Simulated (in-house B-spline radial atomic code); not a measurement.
# At⁴³⁺: binding energies from hole states

Wanted: ΔSCF binding energies of At⁴³⁺.

Program: in-house B-spline radial atomic code version 1. Level of theory: Dirac-Hartree-Fock, average of configuration, Fermi nucleus, basis-set limit. These are calculated values, not measurements, unless marked.

### Step 1. The system

* element: astatine (Z = 85)
* charge: +43
* electrons: 42
* configuration: [Kr] 4d6
* Hamiltonian: Dirac-Coulomb
* nucleus: Fermi, rms radius 5.539 fm

Outer shells as boxes (Hund's rule):

[Kr] 4d6
```
[Kr] core
4d [↑↓][↑ ][↑ ][↑ ][↑ ]
```

The boxes draw the filling by Hund's rule, which heavy ions in jj coupling don't follow; these runs average over all states of the configuration.

The run's settings:

```ini
Z = 85
electrons = 42.0
configuration = [Kr] 4d6
hamiltonian = dirac
method = hf
spin_polarised = False
nucleus = fermi
rms_radius = 5.539118752509976
mass_number = 210
atomic_mass = 209.987147423
speed_of_light = 137.035999084
```

The reference is known from an earlier run: -21718.165749 hartree in all. Up to eight levels, counted from the top:

```csv
orbital,occupation,energy (eV),<r> (bohr)
3p3/2,4,-5400.45,0.1703
3d3/2,4,-4900.96,0.1478
3d5/2,6,-4774.31,0.1526
4s1/2,2,-2793.26,0.3363
4p1/2,2,-2648.95,0.3329
4p3/2,4,-2461.27,0.3573
4d3/2,2.4,-2243.61,0.3462
4d5/2,3.6,-2205.24,0.3532
```

### Step 2. The 1s hole

Settings: those of step 1 with these lines changed.

```diff
@@ -1,4 +1,4 @@
 Z = 85
-electrons = 42.0
-configuration = [Kr] 4d6
+electrons = 41.0
+configuration = 1s1 2s2 2p6 3s2 3p6 3d10 4s2 4p6 4d6
 hamiltonian = dirac
```

The program writes no log. Results of the run, from its result record (rounded, main fields):

```text
{
  "status": "converged",
  "iterations": 8,
  "energy [hartree]": {"total": -18105.4962157, "kinetic": 21211.4227714, "nuclear": -43481.638575, "coulomb": 4421.51767147, "exact_exchange": -256.798083524},
  "breit [hartree]": {"gaunt": 16.0308, "retardation": -2.121733, "frequency_dependence": -0.3745065},
  "qed [hartree]": {"self_energy": 15.12114, "uehling": -3.247833, "wichmann_kroll": 0.1567785},
  "recoil [hartree]": 0.03115998,
  "total_with_corrections [hartree]": -18079.9004069,
  "orbitals [hartree, bohr; first row names the columns]": [
    ["name", "occ", "eps", "<r>"],
    ["1s1/2", 1.0, -3672.8559, 0.015258],
    ["2s1/2", 2.0, -737.69244, 0.062952],
    ["2p1/2", 2.0, -715.96478, 0.051283],
    ["2p3/2", 4.0, -616.22422, 0.06055],
    ["3s1/2", 2.0, -239.26458, 0.16174],
    ["3p1/2", 2.0, -228.55375, 0.15204],
    ["3p3/2", 4.0, -205.22646, 0.16797],
    ["3d3/2", 4.0, -186.81023, 0.14547],
    ["3d5/2", 6.0, -181.884, 0.15031],
    ["4s1/2", 2.0, -106.29905, 0.33169],
    ["4p1/2", 2.0, -101.20185, 0.32727],
    ["4p3/2", 4.0, -93.950417, 0.35154],
    ["4d3/2", 2.4, -85.870963, 0.33996],
    ["4d5/2", 3.6, -84.368926, 0.34701]
  ],
  "sum_r [bohr^k]": {"-1": 511.5948, "1": 8.058362, "2": 2.399027},
  "energy_minus_base [hartree]": 3612.66953,
  "energy_minus_base_with_corrections [hartree]": 3592.0661
}
```

It took 0.42 s on 1 thread, shared host.

energy_minus_base is the energy less that of the reference run.

### Step 3. The 2s hole

Settings: those of step 2 with these lines changed.

```diff
@@ -2,3 +2,3 @@
 electrons = 41.0
-configuration = 1s1 2s2 2p6 3s2 3p6 3d10 4s2 4p6 4d6
+configuration = 1s2 2s1 2p6 3s2 3p6 3d10 4s2 4p6 4d6
 hamiltonian = dirac
```

Main fields:

```text
{
  "status": "converged",
  "iterations": 8,
  "energy [hartree]": {"total": -20998.2219617, "kinetic": 24809.5575412, "nuclear": -50071.5530432, "coulomb": 4561.32418701, "exact_exchange": -297.550646679},
  "breit [hartree]": {"gaunt": 29.16097, "retardation": -3.079352, "frequency_dependence": -0.7050702},
  "qed [hartree]": {"self_energy": 22.86722, "uehling": -5.087134, "wichmann_kroll": 0.2462322},
  "recoil [hartree]": 0.03321441,
  "total_with_corrections [hartree]": -20954.7858822,
  "orbitals [hartree, bohr; first row names the columns]": [
    ["name", "occ", "eps", "<r>"],
    ["1s1/2", 2.0, -3631.7358, 0.015288],
    ["2s1/2", 1.0, -733.18718, 0.063507],
    ["2p1/2", 2.0, -707.01091, 0.051785],
    ["2p3/2", 4.0, -610.33511, 0.060983],
    ["3s1/2", 2.0, -238.09783, 0.16231],
    ["3p1/2", 2.0, -227.15356, 0.15292],
    ["3p3/2", 4.0, -204.34586, 0.16865],
    ["3d3/2", 4.0, -186.59546, 0.14583],
    ["3d5/2", 6.0, -181.73945, 0.15061],
    ["4s1/2", 2.0, -105.96162, 0.33268],
    ["4p1/2", 2.0, -100.79619, 0.32858],
    ["4p3/2", 4.0, -93.686704, 0.35254],
    ["4d3/2", 2.4, -85.798527, 0.34039],
    ["4d5/2", 3.6, -84.317697, 0.34735]
  ],
  "sum_r [bohr^k]": {"-1": 589.1489, "1": 8.033699, "2": 2.406506},
  "energy_minus_base [hartree]": 719.943787,
  "energy_minus_base_with_corrections [hartree]": 717.180624
}
```

Wall time 0.47 s (1 thread, shared host).

Radial density 4πr²n(r) and radial functions P(r) = rR(r):

```csv
r (bohr),4πr²n,2s1/2,4d5/2
0.00121,18.57,1.0559,0.0000
0.00175,30.31,1.3361,0.0001
0.00251,47.01,1.6392,0.0004
0.00362,69.35,1.9400,0.0011
0.00521,94.29,2.1569,0.0031
0.00750,115.1,2.1631,0.0084
0.0108,122.8,1.7761,0.0222
0.0156,116.3,0.8013,0.0573
0.0224,113.2,-0.7669,0.1376
0.0322,132.0,-2.6076,0.3053
0.0464,147.2,-3.9073,0.6042
0.0668,125.2,-3.7941,0.9981
0.0962,127.5,-2.3647,1.2314
0.139,145.3,-0.8407,0.7944
0.199,79.90,-0.1530,-0.4961
0.287,60.40,-0.0093,-1.7875
0.413,40.99,0.0020,-1.6949
0.595,5.022,0.0007,-0.6533
0.857,0.06398,0.0001,-0.0834
1.23,4.186e-05,0.0000,-0.0024
```

Clear maxima of the radial density (full grid of the record): 0.011, 0.046, 0.14 bohr.

### Step 4. The 2p1/2 hole

In configurations, a minus sign after the shell means j = l − 1/2 and a plus sign j = l + 1/2; the count of electrons follows.

Settings: those of step 3 with these lines changed.

```diff
@@ -2,3 +2,3 @@
 electrons = 41.0
-configuration = 1s2 2s1 2p6 3s2 3p6 3d10 4s2 4p6 4d6
+configuration = 1s2 2s2 2p-1 2p+4 3s2 3p6 3d10 4s2 4p6 4d6
 hamiltonian = dirac
```

Main fields:

```text
{
  "status": "converged",
  "iterations": 8,
  "energy [hartree]": {"total": -21024.3595582, "kinetic": 24850.6666138, "nuclear": -50116.3645777, "coulomb": 4539.71659627, "exact_exchange": -298.378190633},
  "breit [hartree]": {"gaunt": 27.95704, "retardation": -2.932358, "frequency_dependence": -0.6866796},
  "qed [hartree]": {"self_energy": 24.21685, "uehling": -5.37816, "wichmann_kroll": 0.2593072},
  "recoil [hartree]": 0.03590921,
  "total_with_corrections [hartree]": -20980.8876458,
  "orbitals [hartree, bohr; first row names the columns]": [
    ["name", "occ", "eps", "<r>"],
    ["1s1/2", 2.0, -3635.9028, 0.015277],
    ["2s1/2", 2.0, -732.96352, 0.063282],
    ["2p1/2", 1.0, -710.20619, 0.051958],
    ["2p3/2", 4.0, -612.44893, 0.06088],
    ["3s1/2", 2.0, -238.48295, 0.16222],
    ["3p1/2", 2.0, -227.08322, 0.15275],
    ["3p3/2", 4.0, -204.59161, 0.16847],
    ["3d3/2", 4.0, -186.53194, 0.14584],
    ["3d5/2", 6.0, -181.88857, 0.15044],
    ["4s1/2", 2.0, -106.06545, 0.33241],
    ["4p1/2", 2.0, -100.78741, 0.32855],
    ["4p3/2", 4.0, -93.758637, 0.35227],
    ["4d3/2", 2.4, -85.7846, 0.34042],
    ["4d5/2", 3.6, -84.362581, 0.34713]
  ],
  "sum_r [bohr^k]": {"-1": 589.6807, "1": 8.040098, "2": 2.405254},
  "energy_minus_base [hartree]": 693.80619,
  "energy_minus_base_with_corrections [hartree]": 691.07886
}
```

Run time: 0.43 s. Hardware: 1 thread, shared host.

### Step 5. The 2p3/2 hole

Settings: those of step 4 with these lines changed.

```diff
@@ -2,3 +2,3 @@
 electrons = 41.0
-configuration = 1s2 2s2 2p-1 2p+4 3s2 3p6 3d10 4s2 4p6 4d6
+configuration = 1s2 2s2 2p-2 2p+3 3s2 3p6 3d10 4s2 4p6 4d6
 hamiltonian = dirac
```

Main fields:

```text
{
  "status": "converged",
  "iterations": 8,
  "energy [hartree]": {"total": -21119.8796159, "kinetic": 25198.3283039, "nuclear": -50576.4110778, "coulomb": 4558.99179339, "exact_exchange": -300.788635348},
  "breit [hartree]": {"gaunt": 28.96208, "retardation": -2.931094, "frequency_dependence": -0.5452418},
  "qed [hartree]": {"self_energy": 24.16812, "uehling": -5.415499, "wichmann_kroll": 0.2614122},
  "recoil [hartree]": 0.0353023,
  "total_with_corrections [hartree]": -21075.3445385,
  "orbitals [hartree, bohr; first row names the columns]": [
    ["name", "occ", "eps", "<r>"],
    ["1s1/2", 2.0, -3631.8986, 0.015282],
    ["2s1/2", 2.0, -731.96807, 0.063332],
    ["2p1/2", 2.0, -708.12309, 0.051777],
    ["2p3/2", 3.0, -611.61808, 0.06122],
    ["3s1/2", 2.0, -238.32958, 0.16232],
    ["3p1/2", 2.0, -227.23917, 0.15287],
    ["3p3/2", 4.0, -204.2905, 0.16848],
    ["3d3/2", 4.0, -186.67518, 0.14575],
    ["3d5/2", 6.0, -181.66723, 0.15067],
    ["4s1/2", 2.0, -106.0208, 0.33254],
    ["4p1/2", 2.0, -100.81978, 0.3285],
    ["4p3/2", 4.0, -93.674458, 0.35254],
    ["4d3/2", 2.4, -85.822474, 0.34029],
    ["4d5/2", 3.6, -84.301746, 0.34741]
  ],
  "sum_r [bohr^k]": {"-1": 595.0934, "1": 8.035348, "2": 2.406462},
  "energy_minus_base [hartree]": 598.286133,
  "energy_minus_base_with_corrections [hartree]": 596.621968
}
```

Wall time 0.43 s (1 thread, shared host).

### Step 6. The 3s hole

Settings: those of step 5 with these lines changed.

```diff
@@ -2,3 +2,3 @@
 electrons = 41.0
-configuration = 1s2 2s2 2p-2 2p+3 3s2 3p6 3d10 4s2 4p6 4d6
+configuration = 1s2 2s2 2p6 3s1 3p6 3d10 4s2 4p6 4d6
 hamiltonian = dirac
```

Main fields:

```text
{
  "status": "converged",
  "iterations": 8,
  "energy [hartree]": {"total": -21486.1693045, "kinetic": 25500.5701394, "nuclear": -51338.808749, "coulomb": 4663.02097523, "exact_exchange": -310.951670139},
  "breit [hartree]": {"gaunt": 30.57019, "retardation": -3.205804, "frequency_dependence": -0.6871172},
  "qed [hartree]": {"self_energy": 23.95183, "uehling": -5.330746, "wichmann_kroll": 0.2575753},
  "recoil [hartree]": 0.03420199,
  "total_with_corrections [hartree]": -21440.5791696,
  "orbitals [hartree, bohr; first row names the columns]": [
    ["name", "occ", "eps", "<r>"],
    ["1s1/2", 2.0, -3622.0633, 0.015288],
    ["2s1/2", 2.0, -726.78135, 0.063556],
    ["2p1/2", 2.0, -701.21398, 0.051986],
    ["2p3/2", 4.0, -605.37769, 0.061217],
    ["3s1/2", 1.0, -237.19105, 0.16351],
    ["3p1/2", 2.0, -225.19821, 0.15379],
    ["3p3/2", 4.0, -202.68272, 0.16963],
    ["3d3/2", 4.0, -184.95091, 0.14698],
    ["3d5/2", 6.0, -180.23483, 0.15173],
    ["4s1/2", 2.0, -105.5989, 0.33335],
    ["4p1/2", 2.0, -100.41383, 0.3298],
    ["4p3/2", 4.0, -93.347558, 0.35375],
    ["4d3/2", 2.4, -85.460106, 0.34184],
    ["4d5/2", 3.6, -84.005873, 0.34874]
  ],
  "sum_r [bohr^k]": {"-1": 604.0615, "1": 7.971623, "2": 2.401672},
  "energy_minus_base [hartree]": 231.996444,
  "energy_minus_base_with_corrections [hartree]": 231.387337
}
```

It took 0.43 s on 1 thread, shared host.

### Step 7. The 3p1/2 hole

Settings: those of step 6 with these lines changed.

```diff
@@ -2,3 +2,3 @@
 electrons = 41.0
-configuration = 1s2 2s2 2p6 3s1 3p6 3d10 4s2 4p6 4d6
+configuration = 1s2 2s2 2p6 3s2 3p-1 3p+4 3d10 4s2 4p6 4d6
 hamiltonian = dirac
```

Main fields:

```text
{
  "status": "converged",
  "iterations": 8,
  "energy [hartree]": {"total": -21497.738345, "kinetic": 25517.3245103, "nuclear": -51359.1613325, "coulomb": 4655.56334243, "exact_exchange": -311.464865219},
  "breit [hartree]": {"gaunt": 30.32956, "retardation": -3.178304, "frequency_dependence": -0.689604},
  "qed [hartree]": {"self_energy": 24.26558, "uehling": -5.398377, "wichmann_kroll": 0.2605803},
  "recoil [hartree]": 0.03480644,
  "total_with_corrections [hartree]": -21452.1141045,
  "orbitals [hartree, bohr; first row names the columns]": [
    ["name", "occ", "eps", "<r>"],
    ["1s1/2", 2.0, -3622.8671, 0.015286],
    ["2s1/2", 2.0, -727.36653, 0.063493],
    ["2p1/2", 2.0, -701.33543, 0.052029],
    ["2p3/2", 4.0, -605.81314, 0.061202],
    ["3s1/2", 2.0, -236.73014, 0.16305],
    ["3p1/2", 1.0, -225.93422, 0.15428],
    ["3p3/2", 4.0, -203.12445, 0.1695],
    ["3d3/2", 4.0, -184.79792, 0.14689],
    ["3d5/2", 6.0, -180.46775, 0.15165],
    ["4s1/2", 2.0, -105.70317, 0.33347],
    ["4p1/2", 2.0, -100.3446, 0.32948],
    ["4p3/2", 4.0, -93.39562, 0.35361],
    ["4d3/2", 2.4, -85.474565, 0.34177],
    ["4d5/2", 3.6, -84.039364, 0.34858]
  ],
  "sum_r [bohr^k]": {"-1": 604.302, "1": 7.977787, "2": 2.402786},
  "energy_minus_base [hartree]": 220.427404,
  "energy_minus_base_with_corrections [hartree]": 219.852402
}
```

Run time: 0.43 s. Hardware: 1 thread, shared host.

### Step 8. The 3p3/2 hole

Settings: those of step 7 with these lines changed.

```diff
@@ -2,3 +2,3 @@
 electrons = 41.0
-configuration = 1s2 2s2 2p6 3s2 3p-1 3p+4 3d10 4s2 4p6 4d6
+configuration = 1s2 2s2 2p6 3s2 3p-2 3p+3 3d10 4s2 4p6 4d6
 hamiltonian = dirac
```

Main fields:

```text
{
  "status": "converged",
  "iterations": 8,
  "energy [hartree]": {"total": -21519.9881775, "kinetic": 25598.7437527, "nuclear": -51472.9322116, "coulomb": 4666.76803737, "exact_exchange": -312.56775595},
  "breit [hartree]": {"gaunt": 30.54121, "retardation": -3.177578, "frequency_dependence": -0.6513983},
  "qed [hartree]": {"self_energy": 24.25853, "uehling": -5.408419, "wichmann_kroll": 0.2611396},
  "recoil [hartree]": 0.03462469,
  "total_with_corrections [hartree]": -21474.1300603,
  "orbitals [hartree, bohr; first row names the columns]": [
    ["name", "occ", "eps", "<r>"],
    ["1s1/2", 2.0, -3621.8578, 0.015287],
    ["2s1/2", 2.0, -726.86192, 0.063509],
    ["2p1/2", 2.0, -701.15201, 0.051982],
    ["2p3/2", 4.0, -605.16106, 0.06127],
    ["3s1/2", 2.0, -236.51709, 0.16309],
    ["3p1/2", 2.0, -225.42511, 0.15381],
    ["3p3/2", 3.0, -203.00364, 0.17022],
    ["3d3/2", 4.0, -184.90665, 0.14703],
    ["3d5/2", 6.0, -180.02713, 0.15175],
    ["4s1/2", 2.0, -105.65557, 0.33363],
    ["4p1/2", 2.0, -100.40865, 0.32983],
    ["4p3/2", 4.0, -93.30126, 0.35334],
    ["4d3/2", 2.4, -85.442795, 0.34191],
    ["4d5/2", 3.6, -83.977577, 0.34888]
  ],
  "sum_r [bohr^k]": {"-1": 605.6406, "1": 7.966572, "2": 2.399838},
  "energy_minus_base [hartree]": 198.177571,
  "energy_minus_base_with_corrections [hartree]": 197.836446
}
```

Run time: 0.43 s. Hardware: 1 thread, shared host.

### Step 9. Results

| hole | ΔSCF (eV) | with Breit, QED, recoil (eV) | −ε of the parent (eV) | −ε less ΔSCF (eV) |
| --- | --- | --- | --- | --- |
| 1s | 98305.7 | 97745.1 | 98373.2 | 67.43 |
| 2s | 19590.7 | 19515.5 | 19619.7 | 29.00 |
| 2p1/2 | 18879.4 | 18805.2 | 18913.5 | 34.08 |
| 2p3/2 | 16280.2 | 16234.9 | 16309.7 | 29.55 |
| 3s | 6312.94 | 6296.37 | 6321.17 | 8.23 |
| 3p1/2 | 5998.14 | 5982.49 | 6007.35 | 9.22 |
| 3p3/2 | 5392.69 | 5383.40 | 5400.45 | 7.77 |

What this shows: Koopmans' values overshoot, as they freeze the orbitals; relaxation lowers the cost by 67.4 eV for 1s and 7.77 eV for 3p3/2. The difference of the 1s and 2p3/2 holes gives a Kα1 line at 81510.2 eV for this charge state (with Breit, QED and recoil). The spin-orbit splitting of the 2p hole is 2570.30 eV with those corrections. Values are for the free ion, measured from the vacuum level.
